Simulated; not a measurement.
Working through vertical spin-state energies of C2H6GeS, SMILES S=C[CH2][GeH3]

Program: the DFT code, driven from Python.

At the Python prompt:
```pycon
>>> from dataclasses import dataclass
>>> import dft as az
>>> @dataclass(frozen=True)
... class RunConfig:
...     basis: str = "def2-SVP"
...     functional: str = "hf"
...
>>> settings = RunConfig()
>>> GEOMETRY = """
... S    -1.59040   -0.03580   -1.78640
... C    -0.81160    0.85540   -0.98950
... C     0.47470    0.37680   -0.46430
... Ge    0.31480   -0.82890    1.05000
... H    -1.07720    1.89510   -0.88730
... H     1.09630   -0.11780   -1.24520
... H     1.12020    1.24800   -0.08460
... H    -0.50630   -2.07070    0.57020
... H    -0.55850   -0.09750    2.20540
... H     1.62110   -1.27590    1.63470
... """
>>> system = az.Crystal.molecule()
>>> for line in GEOMETRY.strip().splitlines():
...     symbol, *xyz = line.split()
...     system = system.atom(symbol, [float(v) for v in xyz])
...
>>> calc = (
...     system.calculation()
...     .basis(gaussian=settings.basis)
...     .functional(settings.functional)
... )
>>> found = {}
>>> for unpaired in [0, 2]:
...     report = calc.spin("collinear", total=unpaired).run().report
...     s = unpaired / 2
...     found[unpaired] = report["free_energy_ev"]
...     print(f"2S+1 = {unpaired + 1}: E = {found[unpaired]:.5f} eV, <S^2> = {abs(report['mean_field']['state']['spin_squared']):.3f} (pure state {s * (s + 1):.2f})")
...
2S+1 = 1: E = -69432.28055 eV, <S^2> = 0.000 (pure state 0.00)
2S+1 = 3: E = -69430.37264 eV, <S^2> = 2.020 (pure state 2.00)
>>> lowest = min(found, key=found.get)
>>> for unpaired, e in found.items():
...     print(f"multiplicity {unpaired + 1}: {23.060548 * (e - found[lowest]):.1f} kcal/mol above the lowest")
...
multiplicity 1: 0.0 kcal/mol above the lowest
multiplicity 3: 44.0 kcal/mol above the lowest
```

In order: multiplicity 1 (+0.00 eV) and multiplicity 3 (+1.91 eV), all at the one geometry.

Reading the output:
- Total energies depend on the basis set; only differences at equal settings carry meaning.
- The geometry is a force-field or estimated start, not a minimum of this method, and the basis set is short of its limit. All parts are taken at fixed geometry, without zero-point energy.
- Hartree-Fock leaves correlation out, so it favours high-spin states too much.
- The whole script took 9 s on 1 thread of Arm Neoverse V1, on a shared host, peak memory 0.36 GiB.
